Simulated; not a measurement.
# AsH4NS: active-space calculation from a Python script

Aim: an active-space calculation, for AsH4NS, run from a script. SMILES: N[AsH]S.

Program: an electronic-structure code, driven from Python. Level of theory: CASSCF/def2-SVP. These are calculated values, not measurements.

**1. The structure**

Bond lengths: N1–As2 1.860 Å, As2–S3 2.245 Å, N1–H4 0.996 Å, N1–H5 1.097 Å, As2–H6 1.581 Å, S3–H7 1.452 Å. Angles: N1–As2–S3 89.9°, N1–As2–H6 92.2°, S3–As2–H6 92.9°, As2–N1–H4 109.3°, As2–N1–H5 107.2°, H4–N1–H5 104.9°, As2–S3–H7 92.8°.

No structure file is read: the coordinates are typed or built in the script.

**2. Script**

Contents of cas_ash4ns.py:

```python
"""Static correlation in AsH4NS: natural occupations of an active space."""

import dft as az
from ase import Atoms

atoms = Atoms(["N", "As", "S", "H", "H", "H", "H"], positions=[
    [-0.8539, 0.4784, -0.8466],
    [-0.2626, -0.0878, 0.8238],
    [1.3775, -1.2647, -0.159],
    [-1.3838, -0.2493, -1.2729],
    [-1.5733, 1.2899, -0.6785],
    [0.6516, 1.1896, 1.001],
    [2.1057, -1.4242, 1.0865],
])
mol = az.Crystal.molecule_from_ase(atoms)

model = (
    mol.calculation()
    .basis(gaussian="def2-SVP")
    .accuracy("medium")
    .correlation(active_electrons=2, active_orbitals=3)
)
for method in [None]:
    summary = (model if method is None else model.correlation(method)).run(threads=1).report
    space = summary["configurations"]
    state = space["states"][0]
    print(method or "casscf", f"total {summary['free_energy_ev'] / 27.211386246:.6f} Ha, active-space state {state['energy']['hartree']:.6f} Ha, mean field {summary['reference_energy_ev'] / 27.211386246:.6f} Ha")
    print("  determinants", state["n_determinants"], " natural occupations", [round(n, 3) for n in space["natural_occupations"]])
```

**3. The input behind the calls**

The package turns the script's settings into the engine's input:

```yaml
crystal:
  periodic: [false, false, false]
  atoms:
    - { symbol: "N", position_ang: [-0.8539, 0.4784, -0.8466] }
    - { symbol: As, position_ang: [-0.2626, -0.0878, 0.8238] }
    - { symbol: S, position_ang: [1.3775, -1.2647, -0.159] }
    - { symbol: H, position_ang: [-1.3838, -0.2493, -1.2729] }
    - { symbol: H, position_ang: [-1.5733, 1.2899, -0.6785] }
    - { symbol: H, position_ang: [0.6516, 1.1896, 1.001] }
    - { symbol: H, position_ang: [2.1057, -1.4242, 1.0865] }
accuracy: medium
basis:
  gaussian:
    orbitals: def2-SVP
correlation:
  active_space:
    window:
      electrons: 2
      orbitals: 3
```

**4. Running it**

On the command line:

```console
$ python cas_ash4ns.py
```

The log of the run:

```text
casscf total -2688.061238 Ha, active-space state -2688.061238 Ha, mean field -2688.040913 Ha
  determinants 9  natural occupations [1.972, 0.026, 0.002]
```

Wall time 10 s (1 thread of Arm Neoverse V2, shared host); peak memory 0.28 GiB.

**5. The run's own record**

From the engine's report, whether the script printed it or not:

```
             item         value
SCF cycles in all            13
         orbitals            84
total energy (eV)  -73145.87260
```

**6. What came out**

| quantity | value |
| --- | --- |
| total energy | -73145.8726 eV |
| natural occupations | 1.972, 0.026 |

**Reading.** The natural occupations stay near whole numbers, so one determinant describes the state well. The geometry is a force-field or estimated start, not a minimum of this method, and the basis set is short of its limit. The active space starts as a window about the frontier orbitals and is then optimised, not chosen by chemistry.
